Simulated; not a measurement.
# Si8C9O: the cost of one run

Computed with an electronic-structure code (DFT PBE, scalar-relativistic, plane waves, PAW, unless a step's input says otherwise).

21 further runs of the same task are left out: 1 that didn't finish, 20 set aside as unsound or not needed. Runs told in other sessions of the task aren't counted.

## Step 1: Starting point

It takes space group P1 (No. 1, triclinic). Conventional cell: a = 5.074 Å, b = 6.184 Å, c = 21.469 Å, α = 90.00°, β = 90.00°, γ = 90.00°. Si (site symmetry 1) is surrounded by 3 C at 1.89 to 1.91 Å. C (site symmetry 1) has 3 Si at 1.89 to 1.91 Å in its first shell of neighbours. Si (site symmetry 1) has 4 C at 1.89 to 1.99 Å in its first shell of neighbours. Around C (site symmetry 1) lie 4 Si at 1.89 to 1.98 Å. Only part of the 18 independent sites is listed.

Coordinates:

```xyz
18
Lattice="6.1840 0.0000 0.0000 0.0000 5.0738 0.0000 0.0000 0.0000 21.4687" Properties=species:S:1:pos:R:3 pbc="T T T"
Si    0.0000    5.0507    4.0000
Si    3.0920    5.0507    4.0000
C     0.0000    3.1436    4.0000
C     3.0920    3.1436    4.0000
Si    1.5460    2.5138    4.8926
Si    4.6380    2.5138    4.8926
C     1.5460    0.6066    4.8926
C     4.6380    0.6066    4.8926
Si    1.5460    5.0417    6.7629
Si    4.6380    5.0417    6.7629
C     1.5460    3.1713    6.7699
C     4.6380    3.1713    6.7699
Si    0.0000    2.3596    7.3095
Si    3.0920    2.3596    7.3095
C     0.0000    0.6282    7.4687
C     3.0920    0.6282    7.4687
C     5.6687    3.7443    8.5187
O     5.5186    3.4843    9.6392
```

This is the geometry of the first run shown, built on a cell relaxed beforehand with the same method.

## Step 2: The scan

Atoms count from 1 in the order of the input.

CO stands on one site of a rigid substrate at a fixed height and bond length while its axis is turned; the height is held at 1.05 Å.

The axes are (1) tilt of the C17-O18 axis from the surface normal: 7 values from 0 to 90 °; (2) azimuth of the C17-O18 axis from the first surface vector: 12 values from 0 to 330 °, periodic.

Nothing else is relaxed. Points are written as (first, second).

## Step 3: Point (15°, 240°)

A dipole layer in the vacuum cancels the field that periodic copies would set up if the slab's two faces differ.

input.yaml reads:

```yaml
crystal:
  lattice:
    - [6.1840294415, 0.0, 0.0]
    - [0.0, 5.0738209075, 0.0]
    - [0.0, 0.0, 21.4686852809]
  atoms:
    - { symbol: Si, position: [0.0, 0.9954360492, 0.1863178834] }
    - { symbol: Si, position: [0.5, 0.9954360492, 0.1863178834] }
    - { symbol: C, position: [0.0, 0.6195639508, 0.1863178834] }
    - { symbol: C, position: [0.5, 0.6195639508, 0.1863178834] }
    - { symbol: Si, position: [0.25, 0.4954360492, 0.2278941492] }
    - { symbol: Si, position: [0.75, 0.4954360492, 0.2278941492] }
    - { symbol: C, position: [0.25, 0.1195639508, 0.2278941492] }
    - { symbol: C, position: [0.75, 0.1195639508, 0.2278941492] }
    - { symbol: Si, position: [0.25, 0.9936728878, 0.3150105301] }
    - { symbol: Si, position: [0.75, 0.9936728878, 0.3150105301] }
    - { symbol: C, position: [0.25, 0.6250368238, 0.3153399377] }
    - { symbol: C, position: [0.75, 0.6250368238, 0.3153399377] }
    - { symbol: Si, position: [0.0, 0.4650509809, 0.3404703165] }
    - { symbol: Si, position: [0.5, 0.4650509809, 0.3404703165] }
    - { symbol: C, position: [0.0, 0.1238203066, 0.3478874082] }
    - { symbol: C, position: [0.5, 0.1238203066, 0.3478874082] }
    - { symbol: C, position: [0.9166666667, 0.7379693704, 0.3967958526] }
    - { symbol: O, position: [0.8923920335, 0.6867245804, 0.4489869367] }
basis:
  ecutwfc: 420
kpoints:
  mp_grid: { grid: [5, 5, 1] }
hamiltonian:
  xc: pbe
  pseudopotentials: { kind: paw, paw: { folder: soft_1 } }
scf:
  occupations: { method: gaussian, width: 0.05 }
output:
  forces: true
  eigenvalues: true
efield:
  axis: 3
  dipole_correction: true
  ramp_width: 0.04
```

Command:

```console
$ dft run input.yaml --threads 1 --pin off --max-ram 3072MiB --backend cpu --events-out ev --progress --plain --runs-dir out
```

Q: Estimate wall time and peak memory on 1 thread of Intel Xeon Platinum 8488C (Sapphire Rapids), shared host.

About 81 s, with a peak of 0.89 GiB.
